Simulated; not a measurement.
# CH4Cl2GeS: the cost of one run

Program: an electronic-structure code through its Python package. Level of theory: r2SCAN/def2-SVPD. These are calculated values, not measurements.

## 1. The system

Bond lengths: C1–Ge2 1.911 Å, Ge2–S3 2.192 Å, Ge2–Cl4 2.172 Å, Ge2–Cl5 2.159 Å, C1–H6 1.062 Å, C1–H7 1.113 Å, C1–H8 1.160 Å, S3–H9 1.452 Å. Angles: C1–Ge2–S3 107.3°, C1–Ge2–Cl4 111.9°, C1–Ge2–Cl5 111.1°, S3–Ge2–Cl4 108.3°, S3–Ge2–Cl5 110.0°, Cl4–Ge2–Cl5 108.3°, Ge2–C1–H6 113.1°, Ge2–C1–H7 110.0°, Ge2–C1–H8 106.3°, H6–C1–H7 112.3°, H6–C1–H8 108.4°, H7–C1–H8 106.4°, Ge2–S3–H9 93.7°.

The script holds or builds the structure itself.

## 2. The script

bde_ch4cl2ges.py reads:

```python
"""Cost of removing each kind of hydrogen from CH4Cl2GeS, fragments frozen."""

import dft


def energy_of(molecule, charge=0, unpaired=0):
    calc = (
        molecule.calculation()
        .basis(gaussian="def2-SVPD")  # the orbital basis, by name
        .functional("r2SCAN")
    )
    if charge:
        calc = calc.charge(charge)
    if unpaired:
        calc = calc.spin("collinear", total=unpaired)
    report = calc.run(threads=1, pin="off").report
    if report["published_state_doubts"]:
        print("  doubts:", report["published_state_doubts"])
    return report["free_energy_ev"]

def without(molecule, index):
    rest = dft.Crystal.molecule()
    for i, site in enumerate(molecule.cartesian_sites):
        if i != index:
            rest = rest.atom(site.symbol, site.position_ang)
    return rest


def main() -> None:
    geometry_ang = [
        ("C", (-1.1813, -0.2552, 0.1299)),
        ("Ge", (0.5487, 0.2463, -0.5086)),
        ("S", (2.0218, -0.9534, 0.5847)),
        ("Cl", (0.7779, -0.1622, -2.6294)),
        ("Cl", (0.9184, 2.3477, -0.1783)),
        ("H", (-1.4163, -1.2736, -0.0603)),
        ("H", (-1.2796, 0.0078, 1.2074)),
        ("H", (-1.9426, 0.4082, -0.4401)),
        ("H", (1.6415, -0.4118, 1.8775)),
    ]
    molecule = dft.Crystal.molecule()
    for symbol, xyz in geometry_ang:
        molecule = molecule.atom(symbol, xyz)

    whole = energy_of(molecule, 0)
    hydrogen = energy_of(dft.Crystal.molecule().atom("H", (0, 0, 0)), 0, 1)
    print(f"E(molecule) = {whole:.5f} eV, E(H) = {hydrogen:.5f} eV")
    for index in [7, 8]:
        radical = energy_of(without(molecule, index), 0, 1)
        print(f"H{index}: homolysis {96.485332 * (radical + hydrogen - whole):.1f} kJ/mol")


if __name__ == "__main__":
    main()
```

## 3. The input behind the calls

The engine receives this input (first run):

```yaml
crystal:
  periodic: [false, false, false]
  atoms:
    - { symbol: C, position_ang: [-1.1813, -0.2552, 0.1299] }
    - { symbol: Ge, position_ang: [0.5487, 0.2463, -0.5086] }
    - { symbol: S, position_ang: [2.0218, -0.9534, 0.5847] }
    - { symbol: Cl, position_ang: [0.7779, -0.1622, -2.6294] }
    - { symbol: Cl, position_ang: [0.9184, 2.3477, -0.1783] }
    - { symbol: H, position_ang: [-1.4163, -1.2736, -0.0603] }
    - { symbol: H, position_ang: [-1.2796, 0.0078, 1.2074] }
    - { symbol: H, position_ang: [-1.9426, 0.4082, -0.4401] }
    - { symbol: H, position_ang: [1.6415, -0.4118, 1.8775] }
basis:
  gaussian:
    orbitals: def2-SVPD
hamiltonian:
  xc: r2scan
```

## 4. The run

The run is started by

```console
$ python bde_ch4cl2ges.py
```

What time and memory should one allow on 1 thread of Arm Neoverse V1, shared host?

About 3.1 min, with a peak of 0.63 GiB.
